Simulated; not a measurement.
**BBr2HS: vertical spin-state energies from a Python script**

Which spin state of BBr2HS lies lowest at this geometry? Wanted for BBr2HS: vertical spin-state energies. SMILES: SB(Br)Br.

Program: the Python package of the program. Level of theory: r2SCAN+D3(BJ)/def2-SVPD. These are calculated values, not measurements.

### 1 The structure

Bond lengths: S1–B2 1.833 Å, B2–Br3 1.969 Å, B2–Br4 1.951 Å, S1–H5 1.415 Å. Angles: S1–B2–Br3 118.8°, S1–B2–Br4 122.4°, Br3–B2–Br4 118.8°, B2–S1–H5 93.9°.

No structure file is read: the coordinates are typed or built in the script.

### 2 Script

File bbr2hs_spin.py:

```python
# -*- coding: utf-8 -*-
"""Gap between spin states of BBr2HS at one geometry."""

import dft as az

GEOMETRY = """
S    -0.45330    1.33110    0.49120
B    -0.10500   -0.43480    0.14690
Br    1.42200   -1.29290    1.04610
Br   -1.14550   -1.47400   -1.13580
H     0.33170    1.79690   -0.58980
"""

bbr2hs = az.Crystal.molecule()
for line in GEOMETRY.strip().splitlines():
    symbol, *xyz = line.split()
    bbr2hs = bbr2hs.atom(symbol, [float(v) for v in xyz])

calculation = (
    bbr2hs.calculation()
    .basis(gaussian="def2-SVPD")
    .functional("r2scan", dispersion="d3bj")
    .accuracy("high")
)
found = {}
for unpaired in [0, 2]:
    report = calculation.spin("collinear", total=unpaired).run(threads=1, pin="off").report
    s = unpaired / 2
    found[unpaired] = report["free_energy_ev"]
    print(f"2S+1 = {unpaired + 1}: E = {found[unpaired]:.5f} eV, <S^2> = {abs(report['mean_field']['state']['spin_squared']):.3f} (pure state {s * (s + 1):.2f})")
lowest = min(found, key=found.get)
for unpaired, e in found.items():
    print(f"multiplicity {unpaired + 1}: {(e - found[lowest]):.3f} eV above the lowest")
```

### 3 The input behind the calls

The package turns the script's settings into the engine's input (first run):

```yaml
crystal:
  periodic: [false, false, false]
  atoms:
    - { symbol: S, position_ang: [-0.4533, 1.3311, 0.4912] }
    - { symbol: B, position_ang: [-0.105, -0.4348, 0.1469] }
    - { symbol: Br, position_ang: [1.422, -1.2929, 1.0461] }
    - { symbol: Br, position_ang: [-1.1455, -1.474, -1.1358] }
    - { symbol: H, position_ang: [0.3317, 1.7969, -0.5898] }
accuracy: high
basis:
  gaussian:
    orbitals: def2-SVPD
hamiltonian:
  xc: r2scan
  dispersion: d3bj
magnetization:
  spin_polarized: true
  initial_magnetization: 0.0
```

### 4 Running it

Started as:

```console
$ python bbr2hs_spin.py
```

The program printed:

```text
DeckWarning: the engine holds no damping parameters fitted to this dispersion correction and functional, so the run takes those fitted to r2scan beside the three-body term, which d3bj leaves out (hamiltonian.dispersion, under Limitations)
2S+1 = 1: E = -151600.77037 eV, <S^2> = 0.000 (pure state 0.00)
2S+1 = 3: E = -151597.68541 eV, <S^2> = 2.012 (pure state 2.00)
multiplicity 1: 0.000 eV above the lowest
multiplicity 3: 3.085 eV above the lowest
```

(Warnings from the package without file and line.)

Wall time 2.7 min (1 thread of Arm Neoverse V1, shared host); peak memory 0.79 GiB.

### 5 Inputs of later runs

The engine's inputs for the other runs:

Run 2, against run 1:

```diff
@@ -18 +18 @@
-  initial_magnetization: 0.0
+  initial_magnetization: 2.0
```

### 6 The engine's runs

One row for each of the 2 runs:

| run | 2S+1 | energy from run 1 (eV) | <S²> | SCF cycles | CPU time (s) |
| --- | --- | --- | --- | --- | --- |
| 1 | 1 | 0.0000 | 0.00 | 21 | 70 |
| 2 | 3 | 3.0850 | 2.01 | 46 | 93 |

### 7 Outcome

```
        quantity             value
   runs compared                 2
          lowest  run 1 (2S+1 = 1)
next above it by          3.085 eV
```

What this shows: In order: multiplicity 1 (+0.00 eV) and multiplicity 3 (+3.08 eV), all at the one geometry. What to keep in mind:
- The geometry is a force-field or estimated start, not a minimum of this method, and the basis set is short of its limit. All parts are taken at fixed geometry, without zero-point energy.
- A dispersion term here runs with damping parameters fitted for another variant or functional.
